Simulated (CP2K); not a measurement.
**GaClF (SMILES [F][Ga][Cl]) at GFN1-xTB**

What is the vertical doublet–quartet gap of GaClF at GFN1-xTB? 

The calculation is run with CP2K 2026.2.

6 further runs of the same task are left out: 4 that didn't finish, 2 set aside as unsound or not needed.

**1. The structure to begin with**

GaClF: 3 atoms, total charge 0, spin state doublet. SMILES: `[F][Ga][Cl]`. The coordinates come from a PBE0-D4/def2-TZVP relaxation.

Bond lengths: F1–Ga2 1.758 Å, Ga2–Cl3 2.157 Å. Angles: F1–Ga2–Cl3 117.7°.

**2. The energy at GFN1-xTB**

Input file molecule.xyz:

```xyz
3

F     -1.421100     0.295900    -0.754800
Ga     0.066400     0.649600     0.112200
Cl     1.343900    -1.010300     0.629300
```

Input file mol.inp:

```
&GLOBAL
    PROJECT_NAME mol
    RUN_TYPE ENERGY
    PRINT_LEVEL MEDIUM
&END

&FORCE_EVAL
    METHOD QUICKSTEP
    &DFT
        CHARGE 0
        MULTIPLICITY 2
        SPIN_POLARIZED T
        &QS
            METHOD XTB
            EPS_DEFAULT 1.0E-10
            &XTB
                GFN_TYPE 1
                CHECK_ATOMIC_CHARGES F
            &END
        &END
        &POISSON
            PERIODIC NONE
            POISSON_SOLVER ANALYTIC
        &END
        &SCF
            SCF_GUESS ATOMIC
            EPS_SCF 1.0E-06
            MAX_SCF 40
            &OT ON
                MINIMIZER DIIS
                PRECONDITIONER FULL_SINGLE_INVERSE
            &END
            &OUTER_SCF
                EPS_SCF 1.0E-06
                MAX_SCF 5
            &END
        &END
        &PRINT
            &MOMENTS
                PERIODIC F
                REFERENCE COM
                MAX_MOMENT 1
            &END
            &MO_CUBES
                NLUMO 3
                NHOMO -1
                WRITE_CUBE F
            &END
            &HIRSHFELD OFF
            &END
        &END
    &END
    ! atoms, cell and kinds
    &SUBSYS
        &CELL
            ABC [angstrom] 18.8 17.7 17.4
            PERIODIC NONE
        &END
        &TOPOLOGY
            COORD_FILE_NAME molecule.xyz
            COORD_FILE_FORMAT XYZ
            &CENTER_COORDINATES
            &END
        &END
    &END
&END
```

On the command line:

```sh
$ OMP_NUM_THREADS=1 cp2k.psmp mol.inp > mol.out
```

Standard output:

```text
CP2K| version string:                                       CP2K version 2026.2
[...]
 GLOBAL| Method name                                                        CP2K
[...]
 GLOBAL| Run type                                                         ENERGY
[...]
                             - Atoms:                                          3
[...]
                             - Spherical basis functions:                     22
[...]
 Number of electrons:                                                          9
[...]
     1 OT DIIS     0.80E-01    0.0     0.05255517       -10.6987902154 -1.07E+01
[...]
    14 OT DIIS     0.80E-01    0.0     0.00000078       -10.7696858944 -2.51E-10
  *** SCF run converged in    14 steps ***
[...]
 TB_DIPOLE| Moment [Debye]          1.63704092       1.62485583       1.09731085
 TB_DIPOLE| Derivative [a.u.]       0.00000000       0.00000000       0.00000000
[...]
 ENERGY| Total FORCE_EVAL ( QS ) energy [hartree]            -10.769685894441496
[...]
```

Wall time 0.65 s (1 thread of Arm Neoverse V1, shared host); peak memory 0.15 GiB.

**3. The quartet**

molecule.xyz is that of step 2.

Input file qs.inp:

```
&GLOBAL
  PROJECT qs
  RUN_TYPE ENERGY
  PRINT_LEVEL MEDIUM
&END GLOBAL

&FORCE_EVAL
  METHOD QS
  &DFT
    MULTIPLICITY 4
    LSD T
    &QS
      METHOD XTB
      EPS_DEFAULT 1.0E-10
      &XTB
        GFN_TYPE 1
        CHECK_ATOMIC_CHARGES F
      &END XTB
    &END QS
    &POISSON
      PERIODIC NONE
      POISSON_SOLVER ANALYTIC
    &END POISSON
    &SCF
      SCF_GUESS ATOMIC
      EPS_SCF 1.0E-06
      MAX_SCF 40
      &OT
        MINIMIZER DIIS
        PRECONDITIONER FULL_SINGLE_INVERSE
      &END OT
      &OUTER_SCF
        EPS_SCF 1.0E-06
        MAX_SCF 5
      &END OUTER_SCF
    &END SCF
    &PRINT
      &MOMENTS
        PERIODIC F
        REFERENCE COM
        MAX_MOMENT 1
      &END MOMENTS
      &MO_CUBES
        NLUMO 3
        NHOMO -1
        WRITE_CUBE F
      &END MO_CUBES
      &HIRSHFELD OFF
      &END HIRSHFELD
    &END PRINT
  &END DFT
  &SUBSYS
    &CELL
      ABC 18.8 17.7 17.4
      PERIODIC NONE
    &END CELL
    &TOPOLOGY
      COORD_FILE_NAME molecule.xyz
      COORD_FILE_FORMAT XYZ
      &CENTER_COORDINATES
      &END CENTER_COORDINATES
    &END TOPOLOGY
  &END SUBSYS
&END FORCE_EVAL
```

On the command line:

```sh
$ OMP_NUM_THREADS=1 cp2k.psmp -i qs.inp > qs.out 2>&1
```

Standard output:

```text
CP2K| version string:                                       CP2K version 2026.2
[...]
 GLOBAL| Method name                                                        CP2K
[...]
 GLOBAL| Run type                                                         ENERGY
[...]
                             - Atoms:                                          3
[...]
                             - Spherical basis functions:                     22
[...]
 Number of electrons:                                                         10
[...]
     1 OT DIIS     0.80E-01    0.0     0.04534500       -10.3337016382 -1.03E+01
[...]
     6 OT DIIS     0.80E-01    0.0     0.00000093       -10.4339124982 -2.80E-10
  *** SCF run converged in     6 steps ***
[...]
 TB_DIPOLE| Moment [Debye]          2.99669216      -1.06444319       1.54076942
 TB_DIPOLE| Derivative [a.u.]       0.00000000       0.00000000       0.00000000
[...]
 ENERGY| Total FORCE_EVAL ( QS ) energy [hartree]            -10.433912498154404
[...]
```

Wall time 1 s (1 thread of Arm Neoverse V1, shared host); peak memory 0.15 GiB.

**4. Results**

At GFN1-xTB:

| quantity | value |
| --- | --- |
| doublet: total energy | -10.76969 Eh |
| doublet: dipole moment (from atomic charges alone) | 2.55 D |
| doublet: HOMO energy (highest over α and β) | -10.16 eV |
| doublet: dispersion energy | -1.54 kJ/mol |
| quartet: total energy | -10.43391 Eh |
| quartet: dipole moment (from atomic charges alone) | 3.53 D |
| quartet: HOMO energy (highest over α and β) | -3.93 eV |
| quartet: dispersion energy | -1.54 kJ/mol |
| vertical energy of the quartet above the doublet | 9.137 eV |

What this shows: At this shape the quartet lies 9.14 eV (882 kJ/mol) above the doublet. The dipole (doublet) comes from point charges on the atoms alone, without atomic dipoles, so it is partial. The dipole (quartet) comes from point charges on the atoms alone, without atomic dipoles, so it is partial.
